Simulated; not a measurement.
# Cd3Cu2: what a guessed cell relaxes into, part 2 of 3

The task: take a trial cell of Cd3Cu2 to zero force and stress.

DFT PBE, scalar-relativistic, plane waves, PAW.

### Step 4. Relaxation on the finer mesh

The end of the coarse run is made exact in the group found at a tolerance of 0.06 Å and reduced to its primitive cell.

File input.yaml:

```yaml
crystal:
  lattice:
    - [4.9176770399, 0.0, 0.0]
    - [0.0, 4.9176770399, 0.0]
    - [0.0, 0.0, 4.9176770399]
  atoms:
    - { symbol: Cd, position: [0.5, 0.0, 0.0] }
    - { symbol: Cd, position: [0.0, 0.5, 0.0] }
    - { symbol: Cd, position: [0.0, 0.0, 0.5] }
    - { symbol: Cu, position: [0.0, 0.0, 0.0] }
    - { symbol: Cu, position: [0.5, 0.5, 0.5] }
basis:
  ecutwfc: 420
kpoints:
  mp_grid: { grid: [8, 8, 8] }
hamiltonian:
  xc: pbe
scf:
  occupations: { method: gaussian, width: 0.1 }
output:
  forces: true
  stress: true
  eigenvalues: true
  write_density: true
  write_potential: true
  elf: true
  volumetric_format: npy
relax:
  adjacent_minimum: "off"
  f_tol: 0.01
  max_steps: 80
  cell: { stress_tol: 0.05 }
```

Run with:

```sh
dft run input.yaml --threads 1 --pin off --max-ram 2048MiB --backend cpu --events-out ev --progress --plain --runs-dir out
```

The log of the run:

```text
Warning: RAYON_NUM_THREADS=1 ignored (pool sized by the plan → 1); use --threads N
Engine: dft, aarch64-unknown-linux-gnu
Pseudopotentials: kind: paw
Pseudopotential: Cd, paw, valence charge 20, recommended cutoff 420 eV (normal), Cd.paw
Pseudopotential: Cu, paw, valence charge 19, recommended cutoff 420 eV (normal), Cu.paw
Functional definition: PBE
  parameter kappa = 0.804
  parameter beta = 0.06672455060314922
  exchange = pbe_x(kappa = kappa, mu = beta*pi^2/3)
  correlation = pbe_c(beta = beta)
Crystal: 5 atoms, lattice volume = 118.927 Å³
Basis set: ecut = 420 eV, 2325 PW (Γ), exchange–correlation on 72×72×72 points (8 copies of the dense FFT grid, shifted against one another)
Bands: 59, of which v1, the nominal top of the filled ones, is band 49 counted from 1 (48 counted from 0)
Symmetry: 48 space group operations
Space group: Pm-3m (ITA 221), of the structure as read, at distance tolerance 4.9e-5 Å
k-points: 35 of 512
Non-local potential: Cd, projectors of the file, l = 0: 3, l = 1: 2, l = 2: 2, l = 3: 1
Non-local potential: Cu, projectors of the file, l = 0: 3, l = 1: 2, l = 2: 3, l = 3: 1
PAW form: soft (Blöchl's): semilocal exchange-correlation on the pseudo side does not see the compensation charge
PAW one-centre angular grid: Cd, 590 points (default); XC on 64 Gauss nodes
PAW one-centre angular grid: Cu, 590 points (default); XC on 64 Gauss nodes
Initial density: superposition of atomic densities (neutral atoms: chi_scale 0, normalization atom), corrected by the library's trained network
Initial wavefunctions: pseudopotential atomic-orbital guess
Functional: x = pbe(κ = 0.804, μ = 0.2195149727645171), c = pbe(β = 0.06672455060314922)
SCF iter   1: F=—  HF=-38011.207582 eV  |F-HF|=—  |Δ(HF+E_count)|=         —  Δρ=1.68e-3  dr2=7.04e-3  ethr=1.77e-3  ⟨swp⟩=5.8  Hψ=7195  notcnv=0  defer=15
preconditioner: auto → LDOS  [metal: Δε(μ)=0.035 eV  Ē_g=10.262 eV  σ=0.100 eV  W_gap=0.19  n_scr=32 (ndim 8)  ℏωp=25.9 eV  f_vac=0.038  D(μ)=1.46/eV (n_scr^D=6)  β→1.0]
SCF iter   2: F=—  HF=-38011.208445 eV  |F-HF|=—  |Δ(HF+E_count)|=   8.63e-4  Δρ=2.12e-3  dr2=4.42e-3  ethr=7.18e-6  ⟨swp⟩=2.0  Hψ=3714  notcnv=0  defer=38
SCF iter   3: F=—  HF=-38011.207761 eV  |F-HF|=—  |Δ(HF+E_count)|=   6.84e-4  Δρ=1.79e-3  dr2=2.41e-3  ethr=4.51e-6  ⟨swp⟩=2.0  Hψ=3298  notcnv=0  defer=38
SCF iter   4: F=—  HF=-38011.207297 eV  |F-HF|=—  |Δ(HF+E_count)|=   4.64e-4  Δρ=3.48e-4  dr2=1.01e-4  ethr=2.46e-6  ⟨swp⟩=2.0  Hψ=2500  notcnv=0  defer=38
SCF iter   5: F=—  HF=-38011.207271 eV  |F-HF|=—  |Δ(HF+E_count)|=   2.58e-5  Δρ=8.30e-5  dr2=5.65e-6  ethr=1.03e-7  ⟨swp⟩=2.9  Hψ=3972  notcnv=0  defer=38
SCF iter   6: F=—  HF=-38011.207365 eV  |F-HF|=—  |Δ(HF+E_count)|=   9.40e-5  Δρ=2.54e-5  dr2=5.94e-7  ethr=5.77e-9  ⟨swp⟩=2.0  Hψ=2958  notcnv=0  defer=38
SCF iter   7: F=—  HF=-38011.207365 eV  |F-HF|=—  |Δ(HF+E_count)|=   3.56e-7  Δρ=3.83e-5  dr2=1.12e-6  ethr=1.02e-10  ⟨swp⟩=12.4  Hψ=14442  notcnv=0
SCF iter   8: F=-38011.207365 eV  HF=-38011.207365 eV  |F-HF|=3.57e-8  |Δ(HF+E_count)|=   1.64e-7  Δρ=7.13e-6  dr2=3.51e-8  ethr=1.02e-10  ⟨swp⟩=6.1  Hψ=12498  notcnv=0
SCF 1 converged in 8 iterations: F = -38011.207365 eV  dr2 = 3.51e-8
relax step   1: F+E_penalty+E_count = -38011.20736489 eV  Δ(F+E_penalty+E_count) = +0.000e0 eV  max|allowed force component| = 1.732e-28 eV/Å  Δτ_max = 0.0000 Å  P = +0.432 GPa  Ω = 118.927 Å³  (8 SCF iters, dr2 threshold 1.00e-7 eV, accepted)
Crystal: 5 atoms, lattice volume = 119.733 Å³
Initial density: handed on by an earlier stage of this run
Initial wavefunctions: those handed on with the density
iter 1 solved again at ethr=1.42e-6 eV; its pass at ethr=3.10e-3 eV (dr2=1.39e-3 eV) is discarded
SCF iter   1: F=—  HF=-38011.208670 eV  |F-HF|=—  |Δ(HF+E_count)|=         —  Δρ=1.11e-3  dr2=1.22e-3  ethr=1.42e-6  ⟨swp⟩=2.1  Hψ=8180  notcnv=0
preconditioner: auto → LDOS  [metal: Δε(μ)=0.027 eV  Ē_g=10.236 eV  σ=0.100 eV  W_gap=0.15  n_scr=32 (ndim 8)  ℏωp=25.8 eV  f_vac=0.038  D(μ)=1.48/eV (n_scr^D=6)  β→1.0]
SCF iter   2: F=—  HF=-38011.210442 eV  |F-HF|=—  |Δ(HF+E_count)|=   1.77e-3  Δρ=3.75e-3  dr2=1.04e-2  ethr=1.24e-6  ⟨swp⟩=2.1  Hψ=3790  notcnv=0  recentre
SCF iter   3: F=—  HF=-38011.208468 eV  |F-HF|=—  |Δ(HF+E_count)|=   1.97e-3  Δρ=3.43e-4  dr2=1.26e-4  ethr=1.24e-6  ⟨swp⟩=2.0  Hψ=3784  notcnv=0
SCF iter   4: F=—  HF=-38011.208525 eV  |F-HF|=—  |Δ(HF+E_count)|=   5.64e-5  Δρ=6.29e-5  dr2=2.38e-6  ethr=1.28e-7  ⟨swp⟩=2.0  Hψ=2490  notcnv=0
SCF iter   5: F=—  HF=-38011.208526 eV  |F-HF|=—  |Δ(HF+E_count)|=   1.65e-6  Δρ=8.80e-5  dr2=6.09e-6  ethr=4.75e-10  ⟨swp⟩=9.2  Hψ=16049  notcnv=0
SCF iter   6: F=—  HF=-38011.208526 eV  |F-HF|=—  |Δ(HF+E_count)|=   6.15e-7  Δρ=4.42e-5  dr2=1.47e-6  ethr=2.43e-9  ⟨swp⟩=2.0  Hψ=3781  notcnv=0
SCF iter   7: F=-38011.208525 eV  HF=-38011.208525 eV  |F-HF|=4.12e-8  |Δ(HF+E_count)|=   2.67e-7  Δρ=7.50e-6  dr2=4.25e-8  ethr=4.75e-10  ⟨swp⟩=8.5  Hψ=12273  notcnv=0
SCF 2 converged in 7 iterations: F = -38011.208525 eV  dr2 = 4.25e-8
relax step   2: F+E_penalty+E_count = -38011.20852526 eV  Δ(F+E_penalty+E_count) = -1.160e-3 eV  max|allowed force component| = 2.275e-29 eV/Å  Δτ_max = 0.0000 Å  P = +0.159 GPa  Ω = 119.733 Å³  energy of the carried Pulay correction = -3.206e-4 eV  (7 SCF iters, dr2 threshold 4.66e-7 eV, accepted)
Crystal: 5 atoms, lattice volume = 120.209 Å³
Basis set: ecut = 420 eV, 2373 PW (Γ), exchange–correlation on 72×72×72 points (8 copies of the dense FFT grid, shifted against one another)
iter 1 solved again at ethr=4.86e-7 eV; its pass at ethr=3.10e-3 eV (dr2=4.76e-4 eV) is discarded
SCF iter   1: F=—  HF=-38011.208565 eV  |F-HF|=—  |Δ(HF+E_count)|=         —  Δρ=6.45e-4  dr2=4.16e-4  ethr=4.86e-7  ⟨swp⟩=2.1  Hψ=7859  notcnv=0
preconditioner: auto → LDOS  [metal: Δε(μ)=0.023 eV  Ē_g=10.214 eV  σ=0.100 eV  W_gap=0.13  n_scr=32 (ndim 8)  ℏωp=25.8 eV  f_vac=0.039  D(μ)=1.49/eV (n_scr^D=6)  β→1.0]
SCF iter   2: F=—  HF=-38011.209177 eV  |F-HF|=—  |Δ(HF+E_count)|=   6.13e-4  Δρ=2.18e-3  dr2=3.54e-3  ethr=4.25e-7  ⟨swp⟩=2.1  Hψ=3789  notcnv=0  recentre
SCF iter   3: F=—  HF=-38011.208491 eV  |F-HF|=—  |Δ(HF+E_count)|=   6.86e-4  Δρ=1.97e-4  dr2=4.17e-5  ethr=4.25e-7  ⟨swp⟩=2.0  Hψ=3784  notcnv=0
SCF iter   4: F=—  HF=-38011.208578 eV  |F-HF|=—  |Δ(HF+E_count)|=   8.72e-5  Δρ=3.76e-5  dr2=8.52e-7  ethr=4.26e-8  ⟨swp⟩=2.0  Hψ=2492  notcnv=0
SCF iter   5: F=—  HF=-38011.208579 eV  |F-HF|=—  |Δ(HF+E_count)|=   6.05e-7  Δρ=5.14e-5  dr2=2.09e-6  ethr=8.70e-10  ⟨swp⟩=2.0  Hψ=3753  notcnv=0
SCF iter   6: F=—  HF=-38011.208579 eV  |F-HF|=—  |Δ(HF+E_count)|=   2.10e-7  Δρ=2.76e-5  dr2=5.75e-7  ethr=8.70e-10  ⟨swp⟩=2.0  Hψ=3781  notcnv=0
SCF iter   7: F=-38011.208579 eV  HF=-38011.208579 eV  |F-HF|=1.94e-8  |Δ(HF+E_count)|=   1.07e-7  Δρ=5.03e-6  dr2=1.91e-8  ethr=6.46e-11  ⟨swp⟩=6.0  Hψ=12535  notcnv=0
SCF 3 converged in 7 iterations: F = -38011.208579 eV  dr2 = 1.91e-8
relax step   3: F+E_penalty+E_count = -38011.20857872 eV  Δ(F+E_penalty+E_count) = -5.347e-5 eV  max|allowed force component| = 3.261e-29 eV/Å  Δτ_max = 0.0000 Å  P = +0.004 GPa  Ω = 120.209 Å³  energy of the carried Pulay correction = -5.089e-4 eV  (7 SCF iters, dr2 threshold 6.33e-8 eV, accepted)
Initial wavefunctions: pseudopotential atomic-orbital guess (no wavefunctions were taken with the density)
iter 1 solved again at ethr=1.46e-7 eV; its pass at ethr=3.10e-3 eV (dr2=1.43e-4 eV) is discarded
SCF iter   1: F=—  HF=-38011.208796 eV  |F-HF|=—  |Δ(HF+E_count)|=         —  Δρ=1.27e-4  dr2=5.66e-7  ethr=1.46e-7  ⟨swp⟩=3.0  Hψ=12269  notcnv=0
preconditioner: auto → LDOS  [metal: Δε(μ)=0.022 eV  Ē_g=10.210 eV  σ=0.100 eV  W_gap=0.12  n_scr=32 (ndim 8)  ℏωp=25.8 eV  f_vac=0.039  D(μ)=1.49/eV (n_scr^D=6)  β→1.0]
SCF iter   2: F=—  HF=-38011.209108 eV  |F-HF|=—  |Δ(HF+E_count)|=   3.12e-4  Δρ=4.37e-5  dr2=1.42e-6  ethr=5.78e-10  ⟨swp⟩=2.0  Hψ=3749  notcnv=0
SCF iter   3: F=—  HF=-38011.209108 eV  |F-HF|=—  |Δ(HF+E_count)|=   2.72e-7  Δρ=6.42e-5  dr2=3.11e-6  ethr=5.78e-10  ⟨swp⟩=2.0  Hψ=3785  notcnv=0
SCF iter   4: F=—  HF=-38011.209108 eV  |F-HF|=—  |Δ(HF+E_count)|=   7.05e-7  Δρ=5.51e-6  dr2=1.88e-8  ethr=5.78e-10  ⟨swp⟩=2.0  Hψ=3746  notcnv=0
SCF iter   5: F=—  HF=-38011.209108 eV  |F-HF|=—  |Δ(HF+E_count)|=   8.38e-8  Δρ=1.39e-6  dr2=4.53e-10  ethr=1.92e-11  ⟨swp⟩=2.3  Hψ=3054  notcnv=0
SCF iter   6: F=—  HF=-38011.209108 eV  |F-HF|=—  |Δ(HF+E_count)|=   1.96e-8  Δρ=9.86e-7  dr2=7.26e-10  ethr=1.00e-12  ⟨swp⟩=2.0  Hψ=2587  notcnv=0
SCF iter   7: F=-38011.209108 eV  HF=-38011.209108 eV  |F-HF|=0.00e0  |Δ(HF+E_count)|=  1.31e-10  Δρ=4.50e-8  dr2=1.38e-12  ethr=1.00e-12  ⟨swp⟩=4.6  Hψ=9342  notcnv=0
SCF 4 converged in 7 iterations: F = -38011.209108 eV  dr2 = 1.38e-12
relax step   4: F+E_penalty+E_count = -38011.20910761 eV  Δ(F+E_penalty+E_count) = -5.289e-4 eV  max|allowed force component| = 3.508e-29 eV/Å  Δτ_max = 0.0000 Å  P = +0.001 GPa  Ω = 120.209 Å³  stress off target by 6.28e-4 GPa  SCF on the basis re-selected at this cell (its energy is not comparable with the rows above)  (7 SCF iters)
basis re-selected at this cell: Δ(F+E_penalty+E_count) = -5.289e-4 eV, ΔP = -0.003 GPa vs the last step (what re-selecting the basis moved, of the pressure what is left beyond the Pulay correction that the steps carried, after the strain that the cell walked since its last selection, with what the two solves' SCF thresholds leave and, on support functions, any second-order correction that the steps lacked; it is no measure of the basis error at this ecutwfc). This SCF's stress stands 6.28e-4 GPa from its target on what of the cell is left free (relax.cell.stress_tol is 5.00e-2 GPa) and its largest allowed force component is 3.51e-29 eV/Å (relax.f_tol is 1.00e-2 eV/Å): within both
SCF converged after 7 iterations
Free energy (F): -38011.209108 eV
Harris-Foulkes:  -38011.209108 eV  (|F-HF|=0.00e0)
Internal energy: -38011.201659 eV  (E = F + TS)
E sigma→0 (E₀):  -38011.205384 eV
Entropy (-TS):   -0.007448 eV (-1.490 meV/atom)
Fermi energy:    9.914138 eV
--- Per-component energies (eV) ---
  E_band       = -2394.322897
  E_kinetic    = 2113.439972
  E_local      = -21292.238642  (includes V_loc(G=0)·N_el)
  E_nonlocal   = 890.441567
  E_hartree    = 9664.705494
  E_xc         = -704.851652
  E_vxc        = -889.808312  (∫ρ·V_xc dr)
  E_paw        = -15586.316608  (= ΣΔE_a)
  E_vpaw       = -2545.569116  (= ΣTr[D̂ρ^β])
  E_aug_tail   = 0.000580  (compensation charges beyond the density's cutoff)
  E_ewald      = -13096.382370
  E_smearing   = -0.007448  (= −TS)
  E_closure    = -0.000000  (closes the sum)
  Σ components = -38011.209108   (vs F -38011.209108, Δ=0.00e0)
--- Forces (eV/Å), atoms counted from 1 ---
  atom   1  Cd    -0.00000000     0.00000000     0.00000000
  atom   2  Cd     0.00000000    -0.00000000    -0.00000000
  atom   3  Cd     0.00000000     0.00000000     0.00000000
  atom   4  Cu     0.00000000     0.00000000    -0.00000000
  atom   5  Cu     0.00000000    -0.00000000     0.00000000
  max |Σ_I F_I| component: 8.76e-29 eV/Å
--- Stress (GPa, compression-positive) ---
        0.000628       0.000000      -0.000000
        0.000000       0.000628       0.000000
       -0.000000       0.000000       0.000628
  P = ⅓ Tr σ = 0.0006 GPa (0.006 kbar)
--- Band table (eV; the first three rows and the last of 35) ---
  k-point 0: bands = ["-103.1162", "-101.4250", "-92.5470", "-92.5467", "-92.5467", "-60.4948", "-60.4948", "-60.4948", "-58.8356", "-58.8356", "-58.8356", "-53.6304", "-53.6304", "-53.6304", "-53.5858", "-53.5858", "-53.5858", "-53.5854", "-53.5854", "-53.5854", "0.5009", "1.0976", "1.0976", "1.0976", "1.2792", "1.2792", "1.4758", "1.4758", "1.6872", "1.6872", "1.6872", "1.8929", "1.8929", "1.8929", "1.8980", "3.0737", "6.5178", "6.5178", "6.9615", "6.9615", "6.9615", "8.2781", "8.2781", "8.3755", "8.3755", "8.3755", "9.3400", "9.3400", "9.3400", "10.3856", "11.1970", "11.1970", "14.8590", "14.8590", "14.8590", "15.8974", "15.8974", "15.8974", "17.6975"]
  k-point 1: bands = ["-103.1162", "-101.4250", "-92.5470", "-92.5467", "-92.5467", "-60.4948", "-60.4948", "-60.4947", "-58.8356", "-58.8356", "-58.8356", "-53.6306", "-53.6304", "-53.6304", "-53.5858", "-53.5857", "-53.5857", "-53.5854", "-53.5854", "-53.5854", "0.5382", "1.1016", "1.1243", "1.1243", "1.2799", "1.2847", "1.4800", "1.4915", "1.6833", "1.6853", "1.6853", "1.8609", "1.8609", "1.8860", "1.8929", "3.1575", "6.4734", "6.5239", "6.9328", "6.9328", "6.9610", "8.1229", "8.2759", "8.3462", "8.3462", "8.3750", "8.5570", "9.5016", "9.5016", "10.6168", "11.2331", "12.1274", "14.3831", "14.6426", "14.6426", "15.4224", "15.7799", "15.7799", "18.1588"]
  k-point 2: bands = ["-103.1162", "-101.4250", "-92.5470", "-92.5467", "-92.5467", "-60.4948", "-60.4948", "-60.4944", "-58.8356", "-58.8356", "-58.8356", "-53.6310", "-53.6304", "-53.6304", "-53.5858", "-53.5857", "-53.5857", "-53.5855", "-53.5855", "-53.5854", "0.6285", "1.1115", "1.2009", "1.2009", "1.2817", "1.3002", "1.4898", "1.5345", "1.6735", "1.6771", "1.6771", "1.7753", "1.7753", "1.8524", "1.8929", "3.4120", "6.2960", "6.5389", "6.8695", "6.8695", "6.9599", "7.1332", "8.2705", "8.2938", "8.2938", "8.3739", "8.3867", "9.9162", "9.9162", "10.7599", "11.3344", "13.3732", "13.9035", "13.9035", "14.0869", "14.6049", "15.9688", "15.9688", "18.6898"]
  k-point 34: bands = ["-103.1162", "-101.4250", "-92.5468", "-92.5468", "-92.5468", "-60.4941", "-60.4941", "-60.4941", "-58.8356", "-58.8356", "-58.8356", "-53.6361", "-53.6294", "-53.6294", "-53.5877", "-53.5877", "-53.5877", "-53.5836", "-53.5836", "-53.5836", "1.1103", "1.1103", "1.1103", "1.3952", "1.4666", "1.4666", "1.4666", "1.5535", "1.5535", "1.5535", "1.7520", "1.7520", "1.8730", "1.8730", "1.8730", "5.9809", "6.4494", "6.4494", "6.4573", "6.4573", "6.4573", "7.2853", "7.2853", "7.2853", "8.3978", "8.3978", "8.7870", "8.7870", "8.7870", "9.5881", "9.6472", "9.6472", "9.6472", "19.8138", "19.8138", "20.0740", "20.0740", "20.0740", "20.1976"]
--- Relaxed structure (3 steps of the walk, 3 accepted, 1 SCFs on fresh bases) ---
  F+E_penalty+E_count = -38011.20910761 eV   max|allowed force component| = 3.508e-29 eV/Å   (the final SCF, on the basis selected at the relaxed cell)
  cell:  # Å, volume = 120.2086 Å³
    - [4.93528048436569, 3.209883240645393e-34, 1.925929944387236e-34]
    - [3.209883240645393e-34, 4.93528048436569, 3.209883240645393e-35]
    - [1.925929944387236e-34, 3.209883240645393e-35, 4.93528048436569]
  atoms:
    - { symbol: Cd, position: [0.5, 2.804671177723158e-38, 1.313096051101415e-37] }
    - { symbol: Cd, position: [1.223856515789343e-37, 0.5, 8.031558371736771e-38] }
    - { symbol: Cd, position: [3.263617371812019e-37, -1.249353524830922e-37, 0.5] }
    - { symbol: Cu, position: [1.2238565134889445e-37, -3.5695814986741586e-38, -2.8046711777899475e-38] }
    - { symbol: Cu, position: [0.5, 0.5, 0.5] }
```

Run time: 64 s. Hardware: 1 thread of Arm Neoverse V2, shared host; peak memory 0.49 GiB.

Relaxation path:

```csv
step,E - E(step 1) (eV/cell),largest force component (eV/Å),pressure (GPa),volume (Å³)
1,0.0000,0.0000,0.43,118.93
2,-0.0012,0.0000,0.16,119.73
3,-0.0012,0.0000,0.00,120.21
4,-0.0017,0.0000,0.00,120.21
```

Step 1 is the start. Step 4 repeats the geometry before it on a plane-wave basis chosen anew for that cell, so its energy need not be comparable with the rows above.

|  | before | after | change |
| --- | --- | --- | --- |
| a (Å) | 4.918 | 4.935 | +0.4 % |
| b (Å) | 4.918 | 4.935 | +0.4 % |
| c (Å) | 4.918 | 4.935 | +0.4 % |
| volume (Å³/atom) | 23.79 | 24.04 | +1.1 % |
| shortest distance (Å) | 2.459 | 2.468 | +0.4 % |
| space group (0.01 Å) | Pm-3m | Pm-3m | same |

The run keeps the 48 symmetry operations of the start, so it could not have lowered the symmetry.

Density in a lattice plane of the grid's cell (edges 4.94 and 4.94 Å, at 0.000 of the third edge), which holds Cd and Cu.

Values in e/Å³, 12 rows by 12 columns:
```
15.69  4.83  0.58  0.32  1.06  6.53 12.62  6.53  1.06  0.32  0.58  4.83
 1.00  0.58  0.26  0.19  0.32  0.97  1.68  0.97  0.32  0.19  0.26  0.58
 0.40  0.32  0.19  0.12  0.12  0.17  0.21  0.17  0.12  0.12  0.19  0.32
 1.92  1.06  0.32  0.12  0.07  0.06  0.06  0.06  0.07  0.12  0.32  1.06
13.19  6.53  0.97  0.17  0.06  0.04  0.04  0.04  0.06  0.17  0.97  6.53
25.52 12.62  1.68  0.21  0.06  0.04  0.05  0.04  0.06  0.21  1.68 12.62
13.19  6.53  0.97  0.17  0.06  0.04  0.04  0.04  0.06  0.17  0.97  6.53
 1.92  1.06  0.32  0.12  0.07  0.06  0.06  0.06  0.07  0.12  0.32  1.06
 0.40  0.32  0.19  0.12  0.12  0.17  0.21  0.17  0.12  0.12  0.19  0.32
 1.00  0.58  0.26  0.19  0.32  0.97  1.68  0.97  0.32  0.19  0.26  0.58
15.69  4.83  0.58  0.32  1.06  6.53 12.62  6.53  1.06  0.32  0.58  4.83
70.00 15.69  1.00  0.40  1.92 13.19 25.52 13.19  1.92  0.40  1.00 15.69
```
Columns run along the first of these edges and rows up along the second, over one cell in 12 and 12 even steps from the bottom left corner. Atoms in the plane (fractional): Cd at (0.50, 0.00), Cd at (0.00, 0.50), Cu at (0.00, 1.00).

ELF in the same plane.

Ten even steps from ' ' (0.05) to '@' (0.92):
```
%%**--..........::==**##%%##**==::..........--**
----::......::..::--==++**++==--::..::......::--
..........::::....::----==----::....::::........
......::::::::........::::::........::::::::....
....::::::::::......................::::::::::..
::::..........................................::
------::..........              ..........::----
**++==--::......                  ......::--==++
%%##**==--::....                  ....::--==**##
@@@@**++--::....                  ....::--++**@@
%%##**==--::....                  ....::--==**##
**++==--::......                  ......::--==++
------::..........              ..........::----
::::..........................................::
....::::::::::......................::::::::::..
......::::::::........::::::........::::::::....
..........::::....::----==----::....::::........
----::......::..::--==++**++==--::..::......::--
%%**--..........::==**##%%##**==::..........--**
@@@@++::......::--==##@@@@@@##==--::......::++@@
```
Columns run along the first of these edges and rows up along the second, over one cell in 24 and 20 even steps from the bottom left corner. Atoms in the plane (fractional): Cd at (0.50, 0.00), Cd at (0.00, 0.50), Cu at (0.00, 1.00).

Both are smooth fields of the valence electrons: close to the nuclei they are not physical.

(Continued in part 3 of 3.)
